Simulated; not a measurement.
# C32 sheet: single point

Aim: for C32 sheet, one run (single point).

Computed with an electronic-structure code (DFT r2SCAN, scalar-relativistic, plane waves, PAW, unless a step's input says otherwise).

**1. The structure to begin with**

The structure is hexagonal, space group P6/mmm (No. 191). The conventional cell has a = 2.461 Å, b = 2.461 Å, c = 16.000 Å, α = 90.00°, β = 90.00°, γ = 120.00°. C (site symmetry -6m2) is surrounded by 3 C at 1.42 Å.

As a file:

```
C
1.0
     9.84400    0.00000    0.00000
     4.92200    8.52515    0.00000
     0.00000    0.00000   16.00000
C
32
Direct
  0.00000 0.00000 0.50000
  0.00000 0.25000 0.50000
  0.00000 0.50000 0.50000
  0.00000 0.75000 0.50000
  0.25000 0.00000 0.50000
  0.25000 0.25000 0.50000
  0.25000 0.50000 0.50000
  0.25000 0.75000 0.50000
  0.50000 0.00000 0.50000
  0.50000 0.25000 0.50000
  0.50000 0.50000 0.50000
  0.50000 0.75000 0.50000
  0.75000 0.00000 0.50000
  0.75000 0.25000 0.50000
  0.75000 0.50000 0.50000
  0.75000 0.75000 0.50000
  0.08333 0.08333 0.50000
  0.08333 0.33333 0.50000
  0.08333 0.58333 0.50000
  0.08333 0.83333 0.50000
  0.33333 0.08333 0.50000
  0.33333 0.33333 0.50000
  0.33333 0.58333 0.50000
  0.33333 0.83333 0.50000
  0.58333 0.08333 0.50000
  0.58333 0.33333 0.50000
  0.58333 0.58333 0.50000
  0.58333 0.83333 0.50000
  0.83333 0.08333 0.50000
  0.83333 0.33333 0.50000
  0.83333 0.58333 0.50000
  0.83333 0.83333 0.50000
```

**2. Single point: C32 sheet, no spin**

input.yaml reads:

```yaml
crystal:
  lattice:
    - [9.844, 0.0, 0.0]
    - [4.922, 8.5251540749, 0.0]
    - [0.0, 0.0, 16.0]
  atoms:
    - { symbol: C, position: [0.0, 0.0, 0.5] }
    - { symbol: C, position: [0.0, 0.25, 0.5] }
    - { symbol: C, position: [0.0, 0.5, 0.5] }
    - { symbol: C, position: [0.0, 0.75, 0.5] }
    - { symbol: C, position: [0.25, 0.0, 0.5] }
    - { symbol: C, position: [0.25, 0.25, 0.5] }
    - { symbol: C, position: [0.25, 0.5, 0.5] }
    - { symbol: C, position: [0.25, 0.75, 0.5] }
    - { symbol: C, position: [0.5, 0.0, 0.5] }
    - { symbol: C, position: [0.5, 0.25, 0.5] }
    - { symbol: C, position: [0.5, 0.5, 0.5] }
    - { symbol: C, position: [0.5, 0.75, 0.5] }
    - { symbol: C, position: [0.75, 0.0, 0.5] }
    - { symbol: C, position: [0.75, 0.25, 0.5] }
    - { symbol: C, position: [0.75, 0.5, 0.5] }
    - { symbol: C, position: [0.75, 0.75, 0.5] }
    - { symbol: C, position: [0.0833333333, 0.0833333333, 0.5] }
    - { symbol: C, position: [0.0833333333, 0.3333333333, 0.5] }
    - { symbol: C, position: [0.0833333333, 0.5833333333, 0.5] }
    - { symbol: C, position: [0.0833333333, 0.8333333333, 0.5] }
    - { symbol: C, position: [0.3333333333, 0.0833333333, 0.5] }
    - { symbol: C, position: [0.3333333333, 0.3333333333, 0.5] }
    - { symbol: C, position: [0.3333333333, 0.5833333333, 0.5] }
    - { symbol: C, position: [0.3333333333, 0.8333333333, 0.5] }
    - { symbol: C, position: [0.5833333333, 0.0833333333, 0.5] }
    - { symbol: C, position: [0.5833333333, 0.3333333333, 0.5] }
    - { symbol: C, position: [0.5833333333, 0.5833333333, 0.5] }
    - { symbol: C, position: [0.5833333333, 0.8333333333, 0.5] }
    - { symbol: C, position: [0.8333333333, 0.0833333333, 0.5] }
    - { symbol: C, position: [0.8333333333, 0.3333333333, 0.5] }
    - { symbol: C, position: [0.8333333333, 0.5833333333, 0.5] }
    - { symbol: C, position: [0.8333333333, 0.8333333333, 0.5] }
scf:
  occupations: { method: gaussian, width: 0.05 }
output:
  forces: true
  stress: false
  core_levels: { shells: { C: "1s" }, counted_from: fermi_level }
  write_density: true
  write_potential: true
  elf: true
  volumetric_format: npy
hamiltonian:
  xc: r2scan
kpoints:
  mp_grid: { grid: [9, 9, 1] }
efield:
  axis: 3
  dipole_correction: true
```

On the command line:

```bash
$ dft run input.yaml --threads 8 --pin off --max-ram 20480MiB --backend cpu --events-out ev --progress --plain --runs-dir out
```

Log (excerpt; [...] marks lines left out):

```text
Warning: RAYON_NUM_THREADS=8 ignored (pool sized by the plan → 8); use --threads N
[...]
Pseudopotentials: kind: paw
Pseudopotential: C, paw, valence charge 4, recommended cutoff 500 eV (meta_gga), C.paw
Functional definition: r2SCAN
[...]
Crystal: 32 atoms, lattice volume = 1342.746 Å³
Basis set: ecut = 500 eV, 34061 PW (Γ), exchange–correlation on 288×288×480 points (64 copies of the dense FFT grid, shifted against one another)
Bands: 96, of which v1, the nominal top of the filled ones, is band 64 counted from 1 (63 counted from 0)
Symmetry: 192 space group operations
k-points: 12 of 81
[...]
SCF iter   1: F=—  HF=-8052.174478 eV  |F-HF|=—  |Δ(HF+E_count)|=         —  Δρ=3.88e-3  dr2=6.01e-2  dr2_τ=6.53e0  ethr=1.77e-3  p=0.000 e·Å  D=2.68e-14 V/Å  ΔV_dip=-0.00 eV  dr2_dipole=2.23e-12  V_vac-E_F(+/−)=4.29/4.29 eV  ⟨swp⟩=15.8  Hψ=8558  notcnv=0  defer=186
[...]
SCF iter   8: F=-8052.829445 eV  HF=-8052.829445 eV  |F-HF|=1.66e-8  |Δ(HF+E_count)|=   1.91e-8  Δρ=3.26e-6  dr2=6.27e-8  dr2_τ=5.20e-9  ethr=7.81e-11  p=0.000 e·Å  D=4.13e-6 V/Å  ΔV_dip=-0.00 eV  dr2_dipole=5.98e-10  V_vac-E_F(+/−)=4.28/4.28 eV  ⟨swp⟩=33.0  Hψ=12702  notcnv=0
[...]
WARN: The output density's exchange-correlation potential varies sharply where the density is thin. Do not read a vacuum level from v_tot or v_xc, or from such a field of the output density. On a cell that repeats whose density bears no net charge and no dipole along the vacuum's axis use [...]
── core hole 1/1: 1s of C 0 ──
── 1s of C 0: 284.711 eV over the cell without the hole, in 9 iterations ──
SCF converged after 8 iterations
Free energy (F): -8052.829445 eV
[...]
E sigma→0 (E₀):  -8052.828748 eV
Entropy (-TS):   -0.001393 eV (-0.044 meV/atom)
Fermi energy:    -1.902467 eV
Dipole field:    D = -0.000009 V/Å  (p = -0.000064 e·Å, saw-weighted, corrected)
Work function:   Φ+ = 4.2754 eV   Φ− = 4.2753 eV
Levels:          The Fermi level and band energies are counted from a zero that moves with the ramp; work functions are not
[...]
--- Forces (eV/Å), atoms counted from 1 ---
  atom   1  C     -0.00000000    -0.00000000     0.00000819
  atom   2  C      0.00000000    -0.00000000     0.00000819
  atom   3  C     -0.00000000    -0.00000000     0.00000819
  atom   4  C     -0.00000000    -0.00000000     0.00000819
  atom   5  C      0.00000000    -0.00000000     0.00000819
  atom   6  C     -0.00000000    -0.00000000     0.00000819
  atom   7  C     -0.00000000    -0.00000000     0.00000819
  atom   8  C     -0.00000000    -0.00000000     0.00000819
[...]
--- Band table (eV; the first three rows and the last of 12) ---
[...]
--- Core levels from the Fermi level (as output.core_levels.counted_from types it; a hole's nearest image at 9.8 Å) ---
  the holes have no spin: the levels are from a Fermi level or over no gap that is told, and spin could raise a moment that the run has not. Unless the cell is a magnet or has open f shells, set output.core_levels.add_spin: always
  atom         alike  shell      binding/eV   shift/eV difference/eV images/eV   SCF
  C 0             32     1s         284.711     +0.000       284.711         –     9
  the dataset of C with a 1s hole: scattering error 0.003 eV (0.001 eV in the local channel); free atom: scalar-relativistic, large and small components
```

Wall time 52 s (8 threads of Intel Xeon 6975P-C (Granite Rapids), shared host); peak memory 7.9 GiB.

Density in a lattice plane of the grid's cell (edges 9.84 and 9.84 Å, at 0.500 of the third edge), which holds C.

Ten even steps from '0' (0.18 e/Å³) to '9' (2.05 e/Å³):
```
893002893002893002893002
496100496100496100496100
488632488632488632488632
899998899997899998899997
885358885358885358885358
893002893002893002893002
496100496100496100496100
488622488622488622488622
899997899997899997899997
885358885358885358885358
893002893002893002893002
496100496100496100496100
488632488632488632488632
899998899997899998899997
885358885358885358885358
893002893002893002893002
496100496100496100496100
488622488622488622488622
899997899997899997899997
885358885358885358885358
```
Columns run along the first of these edges and rows up along the second, over one cell in 24 and 20 even steps from the bottom left corner. Atoms in the plane (fractional): C at (1.00, 1.00), C at (1.00, 0.25), C at (1.00, 0.50), C at (0.00, 0.75), C at (0.25, 1.00), C at (0.25, 0.25), C at (0.25, 0.50), C at (0.25, 0.75), C at (0.50, 1.00), C at (0.50, 0.25), C at (0.50, 0.50), C at (0.50, 0.75), C at (0.75, 1.00), C at (0.75, 0.25), C at (0.75, 0.50), C at (0.75, 0.75), C at (0.08, 0.08), C at (0.08, 0.33), C at (0.08, 0.58), C at (0.08, 0.83), C at (0.33, 0.08), C at (0.33, 0.33), C at (0.33, 0.58), C at (0.33, 0.83), C at (0.58, 0.08), C at (0.58, 0.33), C at (0.58, 0.58), C at (0.58, 0.83), C at (0.83, 0.08), C at (0.83, 0.33), C at (0.83, 0.58), C at (0.83, 0.83).

ELF in the same plane.

Ten even steps from '0' (0.01) to '9' (0.93):
```
776114776114776114776114
798301798301798301798301
741664741664741664741664
794696794696794696794696
068586068586068586068586
785114775115785114775115
798301798301798301798301
730664730664730664730664
794696794696794696794696
068585068586068585068586
776114776114776114776114
798301798301798301798301
741664741664741664741664
794696794696794696794696
068586068586068586068586
785114775115785114775115
798301798301798301798301
730664730664730664730664
794696794696794696794696
068585068586068585068586
```
Columns run along the first of these edges and rows up along the second, over one cell in 24 and 20 even steps from the bottom left corner. Atoms in the plane (fractional): C at (1.00, 1.00), C at (1.00, 0.25), C at (1.00, 0.50), C at (0.00, 0.75), C at (0.25, 1.00), C at (0.25, 0.25), C at (0.25, 0.50), C at (0.25, 0.75), C at (0.50, 1.00), C at (0.50, 0.25), C at (0.50, 0.50), C at (0.50, 0.75), C at (0.75, 1.00), C at (0.75, 0.25), C at (0.75, 0.50), C at (0.75, 0.75), C at (0.08, 0.08), C at (0.08, 0.33), C at (0.08, 0.58), C at (0.08, 0.83), C at (0.33, 0.08), C at (0.33, 0.33), C at (0.33, 0.58), C at (0.33, 0.83), C at (0.58, 0.08), C at (0.58, 0.33), C at (0.58, 0.58), C at (0.58, 0.83), C at (0.83, 0.08), C at (0.83, 0.33), C at (0.83, 0.58), C at (0.83, 0.83).

Both are smooth fields of the valence electrons: close to the nuclei they are not physical.

Outside the cores ELF peaks at 0.94 on the C–C line, 0.7 Å from C.

**3. Results**

```
step  energy (eV)  gap on the mesh (eV)  time
   2    -8052.829                  0.00  52 s
```

In words: The values hold for the settings typed; their convergence was not tested in this session.
